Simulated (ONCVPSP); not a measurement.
# Pseudopotential generation for hydrogen: ONCV, PBEsol

Task: generate the file, and judge it by its errors in other configurations, its logarithmic derivatives, its ghosts and its cutoff.

The numbers are computed with ONCVPSP 4.0.1 (PBEsol, scalar-relativistic, spin-unpolarised reference atom).

## (1) Starting point

The settings as typed:

```json
{"element": "hydrogen (H, Z = 1)", "type": "optimised norm-conserving Vanderbilt (ONCV)", "frozen core": "none", "valence charge": "1", "reference configuration": "1s1", "partial waves": "1s: rc 1.40 bohr, ncon 4, nbas 9, qcut 3.8 1/bohr, 2 projectors, debl 3.3 Ha; p scattering state at 0.25 Ha: rc 1.55 bohr, ncon 4, nbas 9, qcut 5.1 1/bohr, 2 projectors, debl 2 Ha", "local potential": "polynomial inside 1.20 bohr (lpopt 5, dvloc0 4 Ha)", "core correction": "not asked for"}
```

The outer shells as boxes (Hund's rule for the drawing; the calculation is spin-unpolarised):

```
1s [↑ ]
```

## (2) The generation run

Contents of H.dat:

```
# ATOM AND REFERENCE CONFIGURATION
# atsym  z   nc   nv     iexc    psfile
  H 1.00    0    1  -116133      upf
#
#   n    l    f
    1    0    1.00
#
# PSEUDOPOTENTIAL AND OPTIMIZATION
# lmax
    1
#
#   l,   rc,      ep,       ncon, nbas, qcut
    0    1.40    0.00    4    9    3.80
    1    1.55    0.25    4    9    5.10
#
# LOCAL POTENTIAL
# lloc, lpopt,  rc(5),   dvloc0
    4    5    1.20    4.00
#
# VANDERBILT-KLEINMAN-BYLANDER PROJECTORs
# l, nproj, debl
    0    2    3.30
    1    2    2.00
#
# MODEL CORE CHARGE
# icmod, fcfact, rcfact
    0    0.00    0.00
#
# LOG DERIVATIVE ANALYSIS
# epsh1, epsh2, depsh
   -2.00    5.00    0.02
#
# OUTPUT GRID
# rlmax, drl
    6.00    0.01
#
# TEST CONFIGURATIONS
# ncnf
    1
# nvcnf
#   n    l    f
    1
    1    0    0.50
#
```

Run with:

```bash
oncvpsp.x < H.dat > H.out
```

The output, H.out (without the consistency checks and plot data):

```text
ONCVPSP  (Optimized Norm-Conservinng Vanderbilt PSeudopotential)
scalar-relativistic version 4.0.1

#   n    l    f        energy (Ha)
    1    0    1.00    -2.3269623E-01

Reference configufation results
  iterations    20
  all-electron total energy (Ha)   -4.49898245D-01

Begin loop to  construct optimized pseudo wave functions
and semi-local pseudopoentials for all angular momenta

   Wellstate for l =  0  n =  3
     eigenvalue =   3.0673
     asymptotic potential =   3.5673
     half-point radius =  2.6929

Calculating optimized projector #   1

 for l=   0

    Fraction of norm inside rc  0.478882
    Optimizing pswf for qcut=   3.79 a_B^-1,  ecut=   7.20 Ha
    Residual kinetic energy error=  3.50D-03 Ha

    Energy error per electron        Cutoff
         Ha          eV             Ha
         0.01000     0.27211        5.29
         0.00100     0.02721       17.16
         0.00010     0.00272      107.02
         0.00001     0.00027      126.36

Calculating optimized projector #   2

 for l=   0

    Fraction of norm inside rc  0.147188
    Optimizing pswf for qcut=   3.79 a_B^-1,  ecut=   7.20 Ha
    Residual kinetic energy error=  3.93D-02 Ha

    Energy error per electron        Cutoff
         Ha          eV             Ha
         0.01000     0.27211        9.03
         0.00100     0.02721       23.47
         0.00010     0.00272       90.85
         0.00001     0.00027      151.44

   Wellstate for l =  1  n =  2
     eigenvalue =   0.2500
     asymptotic potential =   0.7500
     half-point radius =  4.6437

   Wellstate for l =  1  n =  3
     eigenvalue =   2.2500
     asymptotic potential =   2.7500
     half-point radius =  2.7086

Calculating optimized projector #   1

 for l=   1

    Fraction of norm inside rc  0.080865
    Optimizing pswf for qcut=   5.10 a_B^-1,  ecut=  13.01 Ha
    Residual kinetic energy error=  3.29D-06 Ha

    Energy error per electron        Cutoff
         Ha          eV             Ha
         0.01000     0.27211        1.34
         0.00100     0.02721        3.37
         0.00010     0.00272        7.09
         0.00001     0.00027       11.00

Calculating optimized projector #   2

 for l=   1

    Fraction of norm inside rc  0.292701
    Optimizing pswf for qcut=   5.10 a_B^-1,  ecut=  13.01 Ha
    Residual kinetic energy error=  5.16D-04 Ha

    Energy error per electron        Cutoff
         Ha          eV             Ha
         0.01000     0.27211        5.66
         0.00100     0.02721        8.64
         0.00010     0.00272       17.07
         0.00001     0.00027       43.91

Construct Vanderbilt / Kleinmman-Bylander projectors

B matrix Hermiticity error, ll=   0
   1   2   -4.4050E-05

  Orthonormal projector coefficients -4.4752E+00 -1.8761E+00

B matrix Hermiticity error, ll=   1
   1   2    2.5822E-05

  Orthonormal projector coefficients -3.0074E+00 -5.4687E-01

Pseudoatom total energy   -0.448086

Diagnostic tests using Vanderbilt-Kleinman-Bylander pseudopotentials
  1 or more projectors used as specified by nproj input data

   l    rcore       rmatch      e in        delta e   norm test  slope test

   0   1.4018870   1.4444513  -0.2326962  -0.0000012   1.0000078   1.0000154
   0   1.4018870   1.4444513   3.0673038   0.0000373   1.0000308   1.0000308

   1   1.5519534   1.5990740   0.2500000   0.0000016   1.0000220   1.0000220
   1   1.5519534   1.5990740   2.2500000   0.0000048   1.0000775   1.0000775

 Testing for bound ghosts
   n   l    E NL Schr. Eq   E Basis Diag.   E Cutoff

   1   0       -0.232697       -0.213384    176.75

 Testing for highly-localized positive-energy ghosts
       l    <radius>/rc     E Basis Diag.   E Cutoff

Test configuration 0

   n   l     f        eae           eps        diff
   1   0  1.0000   -0.23269623   -0.23269742   -1.20D-06

    Total energies and differences
      AE_ref= -4.49898245D-01  AE_tst= -4.49898245D-01  dif=  0.00D+00
      PS_ref= -4.48086429D-01  PS_tst= -4.48086429D-01  dif=  0.00D+00
      PSP excitation error=  0.00D+00

Test configuration 1

   n   l     f        eae           eps        diff
   1   0  0.5000   -0.45654404   -0.45504964    1.49D-03

    Total energies and differences
      AE_ref= -4.49898245D-01  AE_tst= -2.78739186D-01  dif=  1.71D-01
      PS_ref= -4.48086429D-01  PS_tst= -2.77221061D-01  dif=  1.71D-01
      PSP excitation error=  2.94D-04
```

Wall time 1.6 s (1 thread of AMD EPYC 9R45, shared host).

All-electron and pseudo partial waves u(r) = r·R(r), from the program's wave files:

| r (bohr) | 1s AE | 1s PS |
| --- | --- | --- |
| 0.078 | 0.1356 | 0.0988 |
| 0.155 | 0.2494 | 0.1932 |
| 0.232 | 0.3455 | 0.2827 |
| 0.310 | 0.4269 | 0.3683 |
| 0.388 | 0.4942 | 0.4479 |
| 0.465 | 0.5485 | 0.5185 |
| 0.542 | 0.5923 | 0.5784 |
| 0.620 | 0.6273 | 0.6275 |
| 0.698 | 0.6541 | 0.6661 |
| 0.775 | 0.6736 | 0.6958 |
| 0.852 | 0.6872 | 0.7168 |
| 0.930 | 0.6956 | 0.7274 |
| 1.008 | 0.6995 | 0.7266 |
| 1.085 | 0.6994 | 0.7171 |
| 1.162 | 0.6961 | 0.7043 |
| 1.240 | 0.6899 | 0.6921 |
| 1.318 | 0.6813 | 0.6815 |
| 1.395 | 0.6708 | 0.6708 |
| 1.472 | 0.6587 | 0.6587 |
| 1.550 | 0.6450 | 0.6450 |
| 1.628 | 0.6301 | 0.6301 |
| 1.705 | 0.6146 | 0.6146 |
| 1.782 | 0.5984 | 0.5984 |
| 1.860 | 0.5814 | 0.5814 |
| 1.938 | 0.5640 | 0.5640 |
| 2.015 | 0.5467 | 0.5467 |

## (3) The configuration tests of the same run

Energies count from the reference configuration 1s1; the error is all-electron less pseudo.

| valence configuration | charge | ΔE all-electron (eV) | error AE − PS (meV) |
| --- | --- | --- | --- |
| 1s0.5 | +0.5 | 4.657 | +8.0 |

## (4) Logarithmic derivatives

Taken from the files of the generation run. The phase is arctan(r·R′/R) of the radial function R, unwrapped, with energies in Ha. A pole is an energy at which the radial function vanishes at the test radius. The pseudo phase is shifted by a multiple of π to meet the all-electron one at the reference energy. Levels narrower than the energy grid can be missing from the poles. The last column is the largest difference on the grid between −0.5 and +0.5 Ha.

| channel | radius (bohr) | reference (Ha) | poles AE | poles PS | window around the reference with phases within 0.05 rad (Ha) | largest difference near zero (rad) |
| --- | --- | --- | --- | --- | --- | --- |
| s | 1.42 | -0.23 | 0.90 | 0.90 | the whole range | 0.000 |
| p | 1.57 | 0.25 | 3.19 | 3.19 | the whole range | 0.000 |

Phases (rad) along the scan:

| E (Ha) | s AE | s PS | p AE | p PS |
| --- | --- | --- | --- | --- |
| -1.98 | 0.932 | 0.933 | 1.152 | 1.152 |
| -1.62 | 0.788 | 0.788 | 1.102 | 1.102 |
| -1.26 | 0.542 | 0.543 | 1.035 | 1.035 |
| -0.90 | 0.108 | 0.109 | 0.940 | 0.940 |
| -0.54 | -0.496 | -0.496 | 0.795 | 0.795 |
| -0.18 | -0.982 | -0.982 | 0.563 | 0.563 |
| 0.18 | -1.268 | -1.268 | 0.185 | 0.185 |
| 0.54 | -1.444 | -1.444 | -0.319 | -0.319 |
| 0.90 | -1.570 | -1.570 | -0.762 | -0.762 |
| 1.26 | -1.677 | -1.676 | -1.050 | -1.050 |
| 1.62 | -1.782 | -1.782 | -1.228 | -1.228 |
| 1.98 | -1.908 | -1.907 | -1.346 | -1.346 |
| 2.34 | -2.084 | -2.083 | -1.430 | -1.430 |
| 2.70 | -2.373 | -2.373 | -1.496 | -1.496 |
| 3.06 | -2.879 | -2.879 | -1.552 | -1.552 |
| 3.42 | -3.512 | -3.511 | -1.603 | -1.603 |
| 3.78 | -3.951 | -3.949 | -1.654 | -1.653 |
| 4.14 | -4.192 | -4.190 | -1.709 | -1.709 |
| 4.50 | -4.333 | -4.330 | -1.776 | -1.775 |
| 4.86 | -4.425 | -4.422 | -1.867 | -1.865 |

## (5) Plane-wave cutoff and ghosts

From the same output: the cutoffs (Ha) at which the residual kinetic energy of the hardest occupied pseudo-wave falls to 1 and 0.1 mHa per electron are 17 Ha and 107 Ha.

The program's own ghost test: no bound ghost flagged; no localised positive-energy state flagged.

Cutoff (Ha) at which the first wave of each channel reaches a given error (Ha per electron):

| error | s | p |
| --- | --- | --- |
| 1.0e-02 | 5.3 | 1.3 |
| 3.2e-03 | 7.4 | 2.0 |
| 1.0e-03 | 17.2 | 3.4 |
| 3.2e-04 | 62.6 | 5.2 |
| 1.0e-04 | 107.0 | 7.1 |
| 3.2e-05 | 118.2 | 9.1 |
| 1.0e-05 | 126.4 | 11.0 |

## (6) Summary of results

| quantity | value |
| --- | --- |
| cutoffs for 1 and 0.1 mHa per electron, occupied waves | 17 Ha and 107 Ha |
| bound ghosts | none found |
| GHOST(+) flags | none at low energy |
| largest test error (AE − PS) | +8.0 meV, for 1s0.5 |
| largest phase difference near zero energy, channels read | 0.000 rad |

**Reading.** By total energies transferability is good: the largest error is 8.0 meV on 4.7 eV, for 1s0.5. It counts as soft on the atom at that tolerance, with 17 Ha needed at the looser tolerance. The tighter tolerance needs 107 Ha, and converged work needs a cutoff nearer that. No bound ghost shows below the valence levels. Near zero energy the phases of the channels with partial waves agree within 0.001 rad. These are tests on the free atom; a crystal test is still owed.
